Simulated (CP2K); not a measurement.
# CH7NOSi (SMILES CO[SiH2]N): PM6

Aim: the energy change on altering one bond length of CH7NOSi at PM6, from 2 runs. 

Program for the calculation: CP2K 2026.2.

6 further runs of the same task are left out: 1 that didn't finish, 5 set aside as unsound or not needed.

### 1 The molecule

The species is CH7NOSi (11 atoms), meant as a singlet with charge 0. SMILES: `CO[SiH2]N`. The coordinates come from a PBE0-D4/def2-TZVP relaxation. This is one conformer, not always the lowest.

Bond lengths: C1–O2 1.407 Å, O2–Si3 1.648 Å, Si3–N4 1.701 Å, C1–H5 1.097 Å, C1–H6 1.091 Å, C1–H7 1.097 Å, Si3–H8 1.488 Å, Si3–H9 1.488 Å, N4–H10 1.007 Å, N4–H11 1.007 Å. Some angles: C1–O2–Si3 122.1°, O2–Si3–N4 112.5°, O2–C1–H5 111.7°, O2–C1–H6 108.5°, O2–C1–H7 111.7°, O2–Si3–H8 108.4°, O2–Si3–H9 108.6°, N4–Si3–H8 108.4°, N4–Si3–H9 108.2°, Si3–N4–H10 120.7°.

### 2 The energy at PM6

Contents of mol.inp:

```
&GLOBAL
  PROJECT_NAME mol
  RUN_TYPE ENERGY
  PRINT_LEVEL MEDIUM
&END

&FORCE_EVAL
  METHOD QS
  &DFT
    &QS
      METHOD PM6
      EPS_DEFAULT 1.0E-10
      &SE
        &COULOMB
          CUTOFF [angstrom] 50
          RC_RANGE [angstrom] 0
        &END
        &EXCHANGE
          CUTOFF [angstrom] 50
          RC_RANGE [angstrom] 0
        &END
      &END
    &END
    ! isolated system
    &POISSON
      PERIODIC NONE
      POISSON_SOLVER ANALYTIC
    &END
    ! SCF settings
    &SCF
      SCF_GUESS ATOMIC
      EPS_SCF 1.0E-07
      MAX_SCF 40
      &OT
        MINIMIZER DIIS
        PRECONDITIONER FULL_ALL
      &END
      &OUTER_SCF
        EPS_SCF 1.0E-07
        MAX_SCF 10
      &END
    &END
    ! extra output
    &PRINT
      &MOMENTS
        PERIODIC F
        REFERENCE COM
        MAX_MOMENT 1
      &END
      &MO_CUBES
        NLUMO 1
        NHOMO -1
        WRITE_CUBE F
      &END
      &HIRSHFELD OFF
      &END
    &END
  &END
  &SUBSYS
    ! box in angstrom
    &CELL
      ABC 19.4 21 19.5
      PERIODIC NONE
    &END
    &COORD
      UNIT bohr
      C     -1.2383375     3.2350222     0.9452410
      O     -1.1538668     0.9613037    -0.4291568
      Si     1.0087358    -1.2145270     0.1026121
      N      0.6513886    -3.7924914    -1.7833345
      H      0.4883052     4.3518503     0.6846478
      H     -2.8374238     4.3486378     0.2690970
      H     -1.4942064     2.8946825     2.9740510
      H      0.7972755    -2.0407152     2.7822438
      H      3.5424806    -0.1039349    -0.4008109
      H     -0.7623155    -5.0287502    -1.4802225
      H      1.1217414    -3.7189810    -3.6252506
    &END
    &TOPOLOGY
      &CENTER_COORDINATES
      &END
    &END
  &END
&END
```

Command:

```
$ OMP_NUM_THREADS=1 cp2k.psmp mol.inp > mol.out
```

Log:

```text
CP2K| version string:                                       CP2K version 2026.2
[...]
 GLOBAL| Method name                                                        CP2K
[...]
 GLOBAL| Run type                                                         ENERGY
[...]
                             - Atoms:                                         11
[...]
                             - Spherical basis functions:                     28
[...]
 Number of electrons:                                                         26
[...]
     1 OT DIIS     0.15E+00    0.0     0.32002808       -22.8543183604 -2.29E+01
[...]
     8 OT DIIS     0.15E+00    0.0     0.00000006       -28.0499895500 -1.38E-12
  *** SCF run converged in     8 steps ***
  Core-core repulsion energy [eV]:                           1585.16391478290166
  Core Hamiltonian energy [eV]:                             -1242.25641845880364
  Two-electron integral energy [eV]:                        -2212.37305828405579
  Electronic energy [eV]:                                   -2348.44294760083130
  Total energy [eV]:                                         -763.27903281792987
  Atomic reference energy [eV]:                               759.84630260353447
  Heat of formation [kcal/mol]:                               -79.16064557495260
[...]
 SE_DIPOLE| Moment [Debye]          0.67896676      -0.69626962       0.12514935
 SE_DIPOLE| Derivative [a.u.]       0.00000000       0.00000000       0.00000000
 *** WARNING in qs_scf_post_se.F:140 :: Printing of MO cube files not ***
 *** implemented for Semi-Empirical method.                           ***
 ENERGY| Total FORCE_EVAL ( QS ) energy [hartree]            -28.049989550017898
[...]
```

It took 0.64 s on 1 thread of Arm Neoverse V1, shared host.

### 3 The distorted shape

Contents of gas.inp:

```
&GLOBAL
  PROJECT_NAME gas
  RUN_TYPE ENERGY
  PRINT_LEVEL MEDIUM
&END

&FORCE_EVAL
  METHOD Quickstep
  &DFT
    ! Quickstep
    &QS
      METHOD PM6
      EPS_DEFAULT 1.0E-10
      &SE
        &COULOMB
          CUTOFF [angstrom] 50
          RC_RANGE [angstrom] 0
        &END
        &EXCHANGE
          CUTOFF [angstrom] 50
          RC_RANGE [angstrom] 0
        &END
      &END
    &END
    ! isolated system
    &POISSON
      PERIODIC NONE
      POISSON_SOLVER ANALYTIC
    &END
    ! self-consistent field
    &SCF
      SCF_GUESS ATOMIC
      EPS_SCF 1.0E-07
      MAX_SCF 40
      &OT
        MINIMIZER DIIS
        PRECONDITIONER FULL_ALL
      &END
      &OUTER_SCF
        EPS_SCF 1.0E-07
        MAX_SCF 10
      &END
    &END
    ! extra output
    &PRINT
      &MOMENTS
        PERIODIC F
        REFERENCE COM
        MAX_MOMENT 1
      &END
      &MO_CUBES
        NLUMO 1
        NHOMO -1
        WRITE_CUBE F
      &END
      &HIRSHFELD OFF
      &END
    &END
  &END
  ! structure
  &SUBSYS
    ! vacuum box
    &CELL
      ABC 19.4 21 20
      PERIODIC NONE
    &END
    &COORD
      UNIT bohr
      C     -1.4735158     3.1982670     1.8662085
      O     -1.3890451     0.9245485     0.4918107
      Si     0.7735575    -1.2512822     1.0235796
      N      0.4162103    -3.8292465    -0.8623671
      H      0.2531269     4.3150951     1.6056153
      H     -3.0726021     4.3118826     1.1900645
      H     -1.7293848     2.8579273     3.8950185
      H      0.5620971    -2.0774704     3.7032112
      H      3.3073023    -0.1406901     0.5201566
      H     -0.9974938    -5.0655054    -0.5592550
      H      1.1217414    -3.7189810    -3.6252506
    &END
    &TOPOLOGY
      &CENTER_COORDINATES
      &END
    &END
  &END
&END
```

Command:

```
$ OMP_NUM_THREADS=1 cp2k.psmp gas.inp > gas.out
```

Log:

```text
CP2K| version string:                                       CP2K version 2026.2
[...]
 GLOBAL| Method name                                                        CP2K
[...]
 GLOBAL| Run type                                                         ENERGY
[...]
                             - Atoms:                                         11
[...]
                             - Spherical basis functions:                     28
[...]
 Number of electrons:                                                         26
[...]
     1 OT DIIS     0.15E+00    0.0     0.31025869       -23.0511015325 -2.31E+01
[...]
     8 OT DIIS     0.15E+00    0.0     0.00000005       -27.9727604977 -1.72E-12
  *** SCF run converged in     8 steps ***
  Core-core repulsion energy [eV]:                           1562.95630222537443
  Core Hamiltonian energy [eV]:                             -1239.14638035995767
  Two-electron integral energy [eV]:                        -2169.97489059216878
  Electronic energy [eV]:                                   -2324.13382565604206
  Total energy [eV]:                                         -761.17752343066763
  Atomic reference energy [eV]:                               759.84630260353447
  Heat of formation [kcal/mol]:                               -30.69868399117685
[...]
 SE_DIPOLE| Moment [Debye]          0.45546292      -0.50458530       1.26485454
 SE_DIPOLE| Derivative [a.u.]       0.00000000       0.00000000       0.00000000
 *** WARNING in qs_scf_post_se.F:140 :: Printing of MO cube files not ***
 *** implemented for Semi-Empirical method.                           ***
 ENERGY| Total FORCE_EVAL ( QS ) energy [hartree]            -27.972760497708755
[...]
```

Wall time 0.64 s (1 thread of Arm Neoverse V1, shared host).

### 4 Results

Level: PM6.

| quantity | value |
| --- | --- |
| first shape: total energy | -28.04999 Eh |
| first shape: dipole moment | 0.98 D |
| first shape: heat of formation | -79.2 kcal/mol |
| distorted shape: total energy | -27.97276 Eh |
| distorted shape: dipole moment | 1.44 D |
| distorted shape: heat of formation | -30.7 kcal/mol |
| energy change with the N4–H11 bond stretched from 1.007 to 1.510 Å | 2.102 eV |

**Reading.** One bond (distorted shape) is far stretched, which a spin-restricted single reference describes badly. With the N4–H11 bond stretched from 1.007 to 1.510 Å the energy rises by 2.10 eV (48 kcal/mol). The first shape isn't relaxed at this level, so the change isn't measured from a minimum. A restricted reference can't describe the breaking bond well at this length.
